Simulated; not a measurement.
# NbBiF: a trial structure relaxed

The task: take a trial cell of NbBiF to zero force and stress.

Program: an electronic-structure code. Level of theory: DFT PBE, scalar-relativistic, plane waves, PAW. These are calculated values, not measurements.

2 further runs of the same task are left out: 1 that didn't finish, 1 set aside as unsound or not needed.

**1. Starting point**

The structure is tetragonal, space group P4/mmm (No. 123). The conventional cell has a = 3.985 Å, b = 3.985 Å, c = 4.186 Å, α = 90.00°, β = 90.00°, γ = 90.00°. Nb (site symmetry 4/mmm) is surrounded by 2 F at 2.09 Å. Bi (site symmetry 4/mmm) has 4 F at 2.82 Å as nearest neighbours. F (site symmetry 4/mmm) is surrounded by 2 Nb at 2.09 Å and 4 Bi at 2.82 Å.

As a file:

```xyz
3
Lattice="3.9846 0.0000 0.0000 0.0000 3.9846 0.0000 0.0000 0.0000 4.1863" Properties=species:S:1:pos:R:3 pbc="T T T"
Nb    1.9923    1.9923    2.0932
Bi    0.0000    0.0000    0.0000
F     1.9923    1.9923    0.0000
```

Recipe of the guess: random cell by space group and Wyckoff sites (P4/mmm, No. 123). Lengths come from tabulated atomic sizes and are only a guess.

**2. A first look at the guess**

Contents of input.yaml:

```yaml
crystal:
  lattice:
    - [3.98457174, 0.0, 0.0]
    - [0.0, 3.98457174, 0.0]
    - [0.0, 0.0, 4.18633358]
  atoms:
    - { symbol: Nb, position: [0.5, 0.5, 0.5] }
    - { symbol: Bi, position: [0.0, 0.0, 0.0] }
    - { symbol: F, position: [0.5, 0.5, 0.0] }
basis:
  ecutwfc: 420
kpoints:
  mp_grid: { grid: [4, 4, 4] }
hamiltonian:
  xc: pbe
scf:
  occupations: { method: gaussian, width: 0.1 }
  lower_state_search: "off"
output:
  forces: true
  stress: true
  eigenvalues: true
```

The run is started by

```console
$ dft run input.yaml --threads 1 --pin off --max-ram 2048MiB --backend cpu --events-out ev --progress --plain --runs-dir out
```

The program printed:

```text
Warning: RAYON_NUM_THREADS=1 ignored (pool sized by the plan → 1); use --threads N
Engine: dft, aarch64-unknown-linux-gnu
Pseudopotentials: kind: paw
Pseudopotential: Nb, paw, valence charge 13, recommended cutoff 420 eV (normal), Nb.paw
Pseudopotential: Bi, paw, valence charge 15, recommended cutoff 420 eV (normal), Bi.paw
Pseudopotential: F, paw, valence charge 7, recommended cutoff 420 eV (normal), F.paw
Functional definition: PBE
  parameter kappa = 0.804
  parameter beta = 0.06672455060314922
  exchange = pbe_x(kappa = kappa, mu = beta*pi^2/3)
  correlation = pbe_c(beta = beta)
Crystal: 3 atoms, lattice volume = 66.466 Å³
Basis set: ecut = 420 eV, 1301 PW (Γ), exchange–correlation on 54×54×60 points (8 copies of the dense FFT grid, shifted against one another)
Bands: 22, of which v1, the nominal top of the filled ones, is band 18 counted from 1 (17 counted from 0)
Symmetry: 16 space group operations
Space group: P4/mmm (ITA 123), of the structure as read, at distance tolerance 4.1e-5 Å
k-points: 18 of 64
Non-local potential: Nb, projectors of the file, l = 0: 3, l = 1: 2, l = 2: 2, l = 3: 1
Non-local potential: Bi, projectors of the file, l = 0: 2, l = 1: 2, l = 2: 2, l = 3: 2
Non-local potential: F, projectors of the file, l = 0: 2, l = 1: 2, l = 2: 1
PAW form: soft (Blöchl's): semilocal exchange-correlation on the pseudo side does not see the compensation charge
PAW one-centre angular grid: Nb, 590 points (default); XC on 64 Gauss nodes
PAW one-centre angular grid: Bi, 590 points (default); XC on 64 Gauss nodes
PAW one-centre angular grid: F, 110 points (default); XC on 64 Gauss nodes
Initial density: superposition of atomic densities (neutral atoms: chi_scale 0, normalization atom), corrected by the library's trained network
Initial wavefunctions: pseudopotential atomic-orbital guess
Functional: x = pbe(κ = 0.804, μ = 0.2195149727645171), c = pbe(β = 0.06672455060314922)
SCF iter   1: F=—  HF=-17754.904618 eV  |F-HF|=—  |Δ(HF+E_count)|=         —  Δρ=1.38e-2  dr2=1.45e-1  ethr=1.77e-3  ⟨swp⟩=5.9  Hψ=1737  notcnv=0
preconditioner: auto → Kerker (q_TF=auto, 2.452 Å⁻¹)  [metal: Δε(μ)=0.052 eV  Ē_g=6.620 eV  σ=0.100 eV  W_gap=0.27  n_scr=18 (ndim 8)  ℏωp=17.6 eV  f_vac=0.000  D(μ)=5.49/eV (n_scr^D=80)]
SCF iter   2: F=—  HF=-17754.880733 eV  |F-HF|=—  |Δ(HF+E_count)|=   2.39e-2  Δρ=5.51e-3  dr2=3.29e-2  ethr=4.13e-4  ⟨swp⟩=1.7  Hψ=598  notcnv=0  defer=1
SCF iter   3: F=—  HF=-17754.873768 eV  |F-HF|=—  |Δ(HF+E_count)|=   6.96e-3  Δρ=1.83e-3  dr2=4.37e-3  ethr=9.40e-5  ⟨swp⟩=1.7  Hψ=417  notcnv=0  defer=1
SCF iter   4: F=—  HF=-17754.872581 eV  |F-HF|=—  |Δ(HF+E_count)|=   1.19e-3  Δρ=5.83e-4  dr2=3.67e-4  ethr=1.25e-5  ⟨swp⟩=2.1  Hψ=484  notcnv=0  defer=1
SCF iter   5: F=—  HF=-17754.872521 eV  |F-HF|=—  |Δ(HF+E_count)|=   5.97e-5  Δρ=1.30e-4  dr2=1.11e-5  ethr=1.05e-6  ⟨swp⟩=2.0  Hψ=519  notcnv=0  defer=1
SCF iter   6: F=—  HF=-17754.872174 eV  |F-HF|=—  |Δ(HF+E_count)|=   3.47e-4  Δρ=3.58e-5  dr2=6.46e-7  ethr=3.18e-8  ⟨swp⟩=2.1  Hψ=706  notcnv=0  defer=1
SCF iter   7: F=-17754.872174 eV  HF=-17754.872174 eV  |F-HF|=4.11e-8  |Δ(HF+E_count)|=   2.63e-7  Δρ=1.04e-5  dr2=8.48e-8  ethr=2.86e-10  ⟨swp⟩=6.6  Hψ=1874  notcnv=0
SCF 1 converged in 7 iterations: F = -17754.872174 eV  dr2 = 8.48e-8
SCF converged after 7 iterations
Free energy (F): -17754.872174 eV
Harris-Foulkes:  -17754.872174 eV  (|F-HF|=4.11e-8)
Internal energy: -17754.843957 eV  (E = F + TS)
E sigma→0 (E₀):  -17754.858066 eV
Entropy (-TS):   -0.028217 eV (-9.406 meV/atom)
Fermi energy:    10.993652 eV
--- Per-component energies (eV) ---
  E_band       = -274.627991
  E_kinetic    = 894.886477
  E_local      = -3015.566651  (includes V_loc(G=0)·N_el)
  E_nonlocal   = 755.033008
  E_hartree    = 1001.750247
  E_xc         = -401.448712
  E_vxc        = -452.654456  (∫ρ·V_xc dr)
  E_paw        = -13937.464008  (= ΣΔE_a)
  E_vpaw       = -459.826492  (= ΣTr[D̂ρ^β])
  E_aug_tail   = 0.001635  (compensation charges beyond the density's cutoff)
  E_ewald      = -3052.035953
  E_smearing   = -0.028217  (= −TS)
  E_closure    = -0.000000  (closes the sum)
  Σ components = -17754.872174   (vs F -17754.872174, Δ=0.00e0)
--- Forces (eV/Å), atoms counted from 1 ---
  atom   1  Nb     0.00000000     0.00000000     0.00000000
  atom   2  Bi     0.00000000    -0.00000000     0.00000000
  atom   3  F      0.00000000     0.00000000     0.00000000
  max |Σ_I F_I| component: 3.19e-29 eV/Å
--- Stress (GPa, compression-positive) ---
       -1.912439       0.000000       0.000000
        0.000000      -1.912439       0.000000
        0.000000       0.000000     -13.313641
  P = ⅓ Tr σ = -5.7128 GPa (-57.128 kbar)
--- Band table (eV; the first three rows and the last of 18) ---
  k-point 0: bands = ["-45.0877", "-21.4805", "-20.9241", "-20.9241", "-14.9549", "-11.7577", "-11.7403", "-11.6792", "-11.6792", "-11.6743", "-0.0493", "3.5129", "3.7970", "3.7970", "9.8573", "10.3522", "11.0168", "11.0168", "11.1909", "11.5835", "12.5584", "12.5584"]
  k-point 1: bands = ["-45.0866", "-21.6106", "-20.9226", "-20.9226", "-14.6230", "-11.7573", "-11.7400", "-11.6813", "-11.6813", "-11.6624", "0.1948", "2.5107", "3.6101", "3.6101", "7.8207", "9.9696", "11.3771", "11.3771", "11.5980", "13.1635", "13.1635", "13.5544"]
  k-point 2: bands = ["-45.0856", "-21.7323", "-20.9211", "-20.9211", "-14.2879", "-11.7568", "-11.7397", "-11.6834", "-11.6834", "-11.6501", "0.4945", "1.6308", "3.4388", "3.4388", "6.5426", "10.0920", "11.6126", "11.6636", "11.6636", "14.2091", "14.2091", "14.6955"]
  k-point 17: bands = ["-45.0834", "-21.7256", "-20.9456", "-20.9456", "-14.2841", "-11.6986", "-11.6975", "-11.6935", "-11.6935", "-11.6516", "1.2843", "1.7149", "2.8962", "2.8962", "7.9507", "10.3059", "10.3059", "12.2123", "13.0603", "13.0603", "13.3184", "13.4350"]
```

It took 1.5 s on 1 thread of Arm Neoverse V2, shared host; peak memory 0.32 GiB.

From the probe: pressure -5.7 GPa, largest force 0.00 eV/Å, gap on this mesh none (metal). A guess like this is first relaxed loosely on the coarse mesh.

**3. A loose first relaxation**

input.yaml, as its differences from that of step 2:

```diff
@@ -22 +22,9 @@
   eigenvalues: true
+  populations: true
+magnetization:
+  spin_polarized: true
+relax:
+  adjacent_minimum: "off"
+  f_tol: 0.04
+  max_steps: 70
+  cell: { stress_tol: 0.4 }
```

The run is started by

```console
$ dft run input.yaml --threads 1 --pin off --max-ram 2048MiB --backend cpu --events-out ev --progress --plain --runs-dir out
```

The program printed:

```text
Warning: RAYON_NUM_THREADS=1 ignored (pool sized by the plan → 1); use --threads N
band count auto-derived: 23 (N_el = 35.0; filled up to band 18; 22 by the electrons, moments and atoms)
[... 10 set-up lines as earlier in the session ...]
Crystal: 3 atoms, lattice volume = 66.466 Å³
Basis set: ecut = 420 eV, 1301 PW (Γ), exchange–correlation on 54×54×60 points (8 copies of the dense FFT grid, shifted against one another)
Bands: 23, of which v1, the nominal top of the filled ones, is band 18 counted from 1 (17 counted from 0)
[... 2 set-up lines as earlier in the session ...]
k-points: 18 of 64
[... 7 set-up lines as earlier in the session ...]
Initial density: superposition of atomic densities (chi_scale 0.1, normalization cell, long waves kept (reshape's long-wave potential 0.04 eV rms))
[... 2 set-up lines as earlier in the session ...]
SCF iter   1: F=—  HF=-17764.109897 eV  |F-HF|=—  |Δ(HF+E_count)|=         —  Δρ=1.51e-1 (↑1.51e-1 ↓1.51e-1)  dr2=6.75e1  dr2_m=0.00e0  M=0.000 μB ∫|m|=0.000 μB  β_m=0.30  ethr=3.10e-3  ⟨swp⟩=5.9  Hψ=1981  notcnv=0
preconditioner: auto → Kerker (q_TF=auto, 2.452 Å⁻¹)  [metal: Δε(μ)=0.057 eV  Ē_g=5.881 eV  σ=0.100 eV  W_gap=0.30  n_scr=18 (ndim 8)  ℏωp=17.6 eV  f_vac=0.000  D(μ)=1.36/eV (n_scr^D=6)]
spin=Collinear: Kerker preconditioning applied to the charge; magnetization (m = ρ↑ − ρ↓) channel mixes plain (no charge-response kernel on spin).
SCF iter   2: F=—  HF=-17756.002504 eV  |F-HF|=—  |Δ(HF+E_count)|=    8.11e0  Δρ=3.32e-2 (↑3.32e-2 ↓3.32e-2)  dr2=5.15e0  dr2_m=0.00e0  M=0.000 μB ∫|m|=0.000 μB  β_m=0.29  ethr=3.10e-3  ⟨swp⟩=3.9  Hψ=1150  notcnv=0  defer=15
preconditioner: auto → Resta (q_TF=auto, 2.452 Å⁻¹)  ε∞=7.0  [insulator: Δε(μ)=0.138 eV  Ē_g=7.203 eV  σ=0.100 eV  W_gap=0.66  n_scr=18 (ndim 8)  ℏωp=17.6 eV  f_vac=0.000  D(μ)=2.91/eV (n_scr^D=26)  ε∞_Penn≈7.0]
spin=Collinear: Resta preconditioning applied to the charge; magnetization (m = ρ↑ − ρ↓) channel mixes plain (no charge-response kernel on spin).
SCF iter   3: F=—  HF=-17755.349708 eV  |F-HF|=—  |Δ(HF+E_count)|=   6.53e-1  Δρ=1.85e-2 (↑1.85e-2 ↓1.85e-2)  dr2=1.71e0  dr2_m=0.00e0  M=0.000 μB ∫|m|=0.000 μB  β_m=0.48  ethr=3.10e-3  ⟨swp⟩=2.1  Hψ=640  notcnv=0  defer=12
SCF iter   4: F=—  HF=-17752.069899 eV  |F-HF|=—  |Δ(HF+E_count)|=    3.28e0  Δρ=7.03e-2 (↑7.03e-2 ↓5.13e-2)  dr2=1.29e0  dr2_m=2.16e0  M=4.485 μB ∫|m|=4.485 μB  ethr=3.10e-3  ⟨swp⟩=2.2  Hψ=644  notcnv=0  defer=9
Mixer restart at iter 4: flushing history
SCF iter   5: F=—  HF=-17754.685198 eV  |F-HF|=—  |Δ(HF+E_count)|=         —  Δρ=2.31e-2 (↑1.90e-2 ↓2.31e-2)  dr2=5.48e-1  dr2_m=1.88e-1  M=2.850 μB ∫|m|=2.900 μB  β_m=0.48  ethr=3.10e-3  ⟨swp⟩=3.7  Hψ=2013  notcnv=0  defer=11
SCF iter   6: F=—  HF=-17754.794363 eV  |F-HF|=—  |Δ(HF+E_count)|=   1.09e-1  Δρ=1.86e-2 (↑1.82e-2 ↓1.86e-2)  dr2=2.30e-1  dr2_m=1.68e-1  M=2.297 μB ∫|m|=2.384 μB  β_m=0.61  ethr=1.57e-3  ⟨swp⟩=2.2  Hψ=1303  notcnv=0  defer=20
SCF iter   7: F=—  HF=-17754.897505 eV  |F-HF|=—  |Δ(HF+E_count)|=   1.03e-1  Δρ=8.66e-3 (↑7.87e-3 ↓8.66e-3)  dr2=6.30e-2  dr2_m=3.48e-2  M=2.189 μB ∫|m|=2.300 μB  β_m=0.72  ethr=6.58e-4  ⟨swp⟩=2.0  Hψ=1220  notcnv=0  defer=20
SCF iter   8: F=—  HF=-17754.963564 eV  |F-HF|=—  |Δ(HF+E_count)|=   6.61e-2  Δρ=2.75e-3 (↑1.72e-3 ↓2.75e-3)  dr2=8.67e-3  dr2_m=2.06e-3  M=1.788 μB ∫|m|=2.042 μB  β_m=0.86  ethr=1.80e-4  ⟨swp⟩=2.7  Hψ=1540  notcnv=0  defer=20
SCF iter   9: F=—  HF=-17754.968589 eV  |F-HF|=—  |Δ(HF+E_count)|=   5.02e-3  Δρ=1.50e-3 (↑1.36e-3 ↓1.50e-3)  dr2=2.30e-3  dr2_m=6.03e-4  M=1.680 μB ∫|m|=1.933 μB  β_m=0.91  ethr=2.48e-5  ⟨swp⟩=2.2  Hψ=1444  notcnv=0  defer=20
SCF iter  10: F=—  HF=-17754.969963 eV  |F-HF|=—  |Δ(HF+E_count)|=   1.37e-3  Δρ=9.67e-4 (↑9.67e-4 ↓7.36e-4)  dr2=9.96e-4  dr2_m=1.16e-4  M=1.632 μB ∫|m|=1.873 μB  β_m=0.93  ethr=6.58e-6  ⟨swp⟩=2.0  Hψ=1340  notcnv=0  defer=20
SCF iter  11: F=—  HF=-17754.970032 eV  |F-HF|=—  |Δ(HF+E_count)|=   6.91e-5  Δρ=3.94e-4 (↑3.94e-4 ↓3.30e-4)  dr2=6.29e-5  dr2_m=6.49e-5  M=1.630 μB ∫|m|=1.858 μB  β_m=0.92  ethr=2.85e-6  ⟨swp⟩=2.0  Hψ=1250  notcnv=0  defer=20
SCF iter  12: F=—  HF=-17754.970568 eV  |F-HF|=—  |Δ(HF+E_count)|=   5.36e-4  Δρ=2.09e-4 (↑2.09e-4 ↓1.71e-4)  dr2=1.90e-5  dr2_m=1.81e-5  M=1.620 μB ∫|m|=1.842 μB  β_m=0.96  ethr=1.80e-7  ⟨swp⟩=2.1  Hψ=1449  notcnv=0  defer=20
SCF iter  13: F=—  HF=-17754.970603 eV  |F-HF|=—  |Δ(HF+E_count)|=   3.51e-5  Δρ=5.72e-5 (↑5.72e-5 ↓3.12e-5)  dr2=3.60e-6  dr2_m=9.06e-7  M=1.613 μB ∫|m|=1.830 μB  β_m=0.98  ethr=5.42e-8  ⟨swp⟩=2.1  Hψ=1448  notcnv=0  defer=20
SCF iter  14: F=—  HF=-17754.970604 eV  |F-HF|=—  |Δ(HF+E_count)|=   8.29e-7  Δρ=1.74e-5 (↑1.74e-5 ↓1.16e-5)  dr2=1.53e-7  dr2_m=1.04e-7  M=1.612 μB ∫|m|=1.829 μB  β_m=0.99  ethr=1.03e-8  ⟨swp⟩=2.9  Hψ=1490  notcnv=0  defer=20
iter 15 did not close the SCF: its close was put off for a magnetic moment that had not settled (scf_convergence_deferred on its scf_iter line)
SCF iter  15: F=-17754.970604 eV  HF=-17754.970604 eV  |F-HF|=5.09e-10  |Δ(HF+E_count)|=   1.97e-7  Δρ=2.58e-6 (↑9.83e-7 ↓2.58e-6)  dr2=4.89e-9  dr2_m=1.45e-9  M=1.612 μB ∫|m|=1.829 μB  β_m=0.99  ethr=2.86e-10  ⟨swp⟩=7.5  Hψ=3615  notcnv=0
iter 16 did not close the SCF: its close was put off until two iterations running show no level that it waits for move by more than its bar (scf_convergence_deferred on its scf_iter line)
SCF iter  16: F=-17754.970604 eV  HF=-17754.970604 eV  |F-HF|=8.15e-10  |Δ(HF+E_count)|=   2.75e-9  Δρ=1.03e-6 (↑1.03e-6 ↓6.93e-7)  dr2=1.41e-9  dr2_m=3.17e-10  M=1.612 μB ∫|m|=1.829 μB  β_m=1.00  ethr=1.40e-11  ⟨swp⟩=2.0  Hψ=2408  notcnv=0
SCF iter  17: F=-17754.970604 eV  HF=-17754.970604 eV  |F-HF|=6.91e-11  |Δ(HF+E_count)|=  4.77e-10  Δρ=2.79e-7 (↑2.79e-7 ↓9.07e-8)  dr2=1.05e-10  dr2_m=1.39e-11  M=1.612 μB ∫|m|=1.829 μB  ethr=4.02e-12  ⟨swp⟩=1.0  Hψ=2372  notcnv=0
SCF 1 converged in 17 iterations: F = -17754.970604 eV  dr2 = 1.05e-10
relax step   1: F+E_penalty+E_count = -17754.97060450 eV  Δ(F+E_penalty+E_count) = +0.000e0 eV  max|allowed force component| = 1.441e-28 eV/Å  Δτ_max = 0.0000 Å  P = -3.923 GPa  Ω = 66.466 Å³  (17 SCF iters, dr2 threshold 1.00e-7 eV, accepted)
[... 20 lines left out ...]
relax step   2: F+E_penalty+E_count = -17755.01962717 eV  Δ(F+E_penalty+E_count) = -4.902e-2 eV  max|allowed force component| = 3.471e-29 eV/Å  Δτ_max = 0.0000 Å  P = +1.314 GPa  Ω = 61.555 Å³  energy of the carried Pulay correction = +6.528e-3 eV  (10 SCF iters, dr2 threshold 3.00e-7 eV, accepted)
[... 18 lines left out ...]
relax step   3: F+E_penalty+E_count = -17755.03798545 eV  Δ(F+E_penalty+E_count) = -1.836e-2 eV  max|allowed force component| = 4.339e-30 eV/Å  Δτ_max = 0.0000 Å  P = -0.008 GPa  Ω = 63.179 Å³  energy of the carried Pulay correction = +4.111e-3 eV  (9 SCF iters, dr2 threshold 3.00e-7 eV, accepted)
[... 15 lines left out ...]
relax step   4: F+E_penalty+E_count = -17755.04023757 eV  Δ(F+E_penalty+E_count) = -2.252e-3 eV  max|allowed force component| = 1.683e-29 eV/Å  Δτ_max = 0.0000 Å  P = +0.146 GPa  Ω = 63.480 Å³  energy of the carried Pulay correction = +3.581e-3 eV  (8 SCF iters, dr2 threshold 3.00e-7 eV, accepted)
[... 10 lines left out ...]
relax step   5: F+E_penalty+E_count = -17755.03777992 eV  Δ(F+E_penalty+E_count) = +2.458e-3 eV  max|allowed force component| = 1.709e-29 eV/Å  Δτ_max = 0.0000 Å  P = +0.061 GPa  Ω = 63.480 Å³  stress off target by 1.08e-1 GPa  SCF on the basis re-selected at this cell (its energy is not comparable with the rows above)  (5 SCF iters)
basis re-selected at this cell: Δ(F+E_penalty+E_count) = +2.458e-3 eV, ΔP = -0.085 GPa vs the last step (what re-selecting the basis moved, of the pressure what is left beyond the Pulay correction that the steps carried, after the strain that the cell walked since its last selection, with what the two solves' SCF thresholds leave and, on support functions, any second-order correction that the steps lacked; it is no measure of the basis error at this ecutwfc). This SCF's stress stands 1.08e-1 GPa from its target on what of the cell is left free (relax.cell.stress_tol is 4.00e-1 GPa) and its largest allowed force component is 1.71e-29 eV/Å (relax.f_tol is 4.00e-2 eV/Å): within both
SCF converged after 5 iterations
Magnetization: 1.2562 μB (18.1281 up, 16.8719 down)
Absolute magnetization: 1.4177 μB (∫|ρ↑−ρ↓|, with the PAW one-centre terms)
Spin contamination: 0.0312 ħ² per cell (⟨S²⟩ above its minimum at these occupations)
Per-site moments (μB) at R_I (Å): [(0.5766806328871035, 0.8341153026945525), (-0.03803199762172017, 1.1556121271995887), (0.03414190528693834, 0.8341153026945525)]
Free energy (F): -17755.037780 eV
Harris-Foulkes:  -17755.037780 eV  (|F-HF|=4.58e-10)
Internal energy: -17755.020644 eV  (E = F + TS)
E sigma→0 (E₀):  -17755.029212 eV
Entropy (-TS):   -0.017136 eV (-5.712 meV/atom)
Fermi energy:    11.751597 eV
--- Per-component energies (eV) ---
  E_band       = -252.472143
  E_kinetic    = 898.935485
  E_local      = -2962.091807  (includes V_loc(G=0)·N_el)
  E_nonlocal   = 755.263994
  E_hartree    = 985.192684
  E_xc         = -403.002218
  E_vxc        = -454.754110  (∫ρ·V_xc dr)
  E_paw        = -13937.809239  (= ΣΔE_a)
  E_vpaw       = -460.212476  (= ΣTr[D̂ρ^β])
  E_aug_tail   = 0.001644  (compensation charges beyond the density's cutoff)
  E_ewald      = -3091.511186
  E_smearing   = -0.017136  (= −TS)
  E_closure    = -0.000000  (closes the sum)
  Σ components = -17755.037780   (vs F -17755.037780, Δ=0.00e0)
--- Forces (eV/Å), atoms counted from 1 ---
  atom   1  Nb     0.00000000     0.00000000     0.00000000
  atom   2  Bi     0.00000000    -0.00000000     0.00000000
  atom   3  F      0.00000000     0.00000000     0.00000000
  max |Σ_I F_I| component: 2.52e-29 eV/Å
--- Stress (GPa, compression-positive) ---
        0.037942       0.000000       0.000000
        0.000000       0.037942       0.000000
        0.000000       0.000000       0.107923
  P = ⅓ Tr σ = 0.0613 GPa (0.613 kbar)
--- Band table (eV; the first three rows and the last of 36) ---
  k-point 0 ↑: bands = ["-44.5491", "-21.0255", "-20.4727", "-20.4727", "-14.7546", "-11.0149", "-11.0014", "-10.9294", "-10.9294", "-10.9278", "0.5258", "4.0285", "4.0730", "4.0730", "10.2217", "11.0696", "11.3070", "11.3070", "11.8110", "12.1236", "13.1622", "13.1622", "15.3529"]
  k-point 1 ↑: bands = ["-44.5472", "-21.2301", "-20.4702", "-20.4702", "-14.2661", "-11.0141", "-11.0008", "-10.9328", "-10.9328", "-10.9108", "0.8317", "2.7993", "3.8219", "3.8219", "8.3673", "10.3504", "11.8270", "11.8270", "11.8291", "13.7965", "13.7965", "14.5506", "17.2369"]
  k-point 2 ↑: bands = ["-44.5453", "-21.4149", "-20.4676", "-20.4676", "-13.7740", "-11.0134", "-11.0003", "-10.9362", "-10.9362", "-10.8931", "1.2236", "1.7213", "3.5970", "3.5970", "6.9122", "10.4920", "11.8473", "12.2474", "12.2474", "14.9912", "14.9912", "15.7540", "17.0979"]
  k-point 17 ↓: bands = ["-43.8725", "-20.7577", "-19.7039", "-19.7039", "-13.6474", "-10.9665", "-10.9599", "-10.9572", "-10.9572", "-10.9082", "1.9001", "1.9894", "3.2140", "3.2140", "8.6174", "11.1613", "11.1613", "13.3749", "13.9617", "13.9617", "14.5803", "14.8180", "14.8180"]
--- Relaxed structure (4 steps of the walk, 4 accepted, 1 SCFs on fresh bases) ---
  F+E_penalty+E_count = -17755.03777992 eV   max|allowed force component| = 1.709e-29 eV/Å   (the final SCF, on the basis selected at the relaxed cell)
  cell:  # Å, volume = 63.4802 Å³
    - [3.961896589402378, 1.8944788391807474e-34, 0.0]
    - [1.8944788391807474e-34, 3.961896589402378, 0.0]
    - [0.0, 0.0, 4.044195407003892]
  atoms:
    - { symbol: Nb, position: [0.49999999999999994, 0.49999999999999994, 0.49999999999999994] }
    - { symbol: Bi, position: [1.16808806633152e-34, -2.0139449419508968e-36, 0.0] }
    - { symbol: F, position: [0.49999999999999994, 0.49999999999999994, 0.0] }
--- Löwdin populations: 3 sites ---
  site symbol       q [e]    m [muB]
     0     Nb     12.5466     1.3405
     1     Bi     14.9513    -0.1332
     2      F      7.3734     0.0295
  spilling = 0.003677 (of n_electrons = 35.000000)
```

Run time: 18 s. Hardware: 1 thread of Arm Neoverse V2, shared host; peak memory 0.35 GiB.

Relaxation path:

```csv
step,energy from step 1 (eV/cell),largest force component (eV/Å),pressure (GPa),volume (Å³)
1,0.0000,0.0000,-3.92,66.47
2,-0.0490,0.0000,1.31,61.55
3,-0.0674,0.0000,-0.01,63.18
4,-0.0696,0.0000,0.15,63.48
5,-0.0672,0.0000,0.06,63.48
```

Step 1 is the start. Step 5 repeats the geometry before it on a plane-wave basis chosen anew for that cell, so its energy need not be comparable with the rows above.

|  | before | after | change |
| --- | --- | --- | --- |
| a (Å) | 3.985 | 3.962 | -0.6 % |
| b (Å) | 3.985 | 3.962 | -0.6 % |
| c (Å) | 4.186 | 4.044 | -3.4 % |
| volume (Å³/atom) | 22.16 | 21.16 | -4.5 % |
| shortest distance (Å) | 2.093 | 2.022 | -3.4 % |
| space group (0.01 Å) | P4/mmm | P4/mmm | same |

Forces and stress were held to the start's 16 operations: a distortion of lower symmetry was not tested.

By site:

| atom | moment in the atom's sphere (μB) | Löwdin electrons |
| --- | --- | --- |
| Nb1 | 0.58 | 12.55 |
| Bi2 | -0.04 | 14.95 |
| F3 | 0.03 | 7.37 |

(Continued in part 2 of 2.)
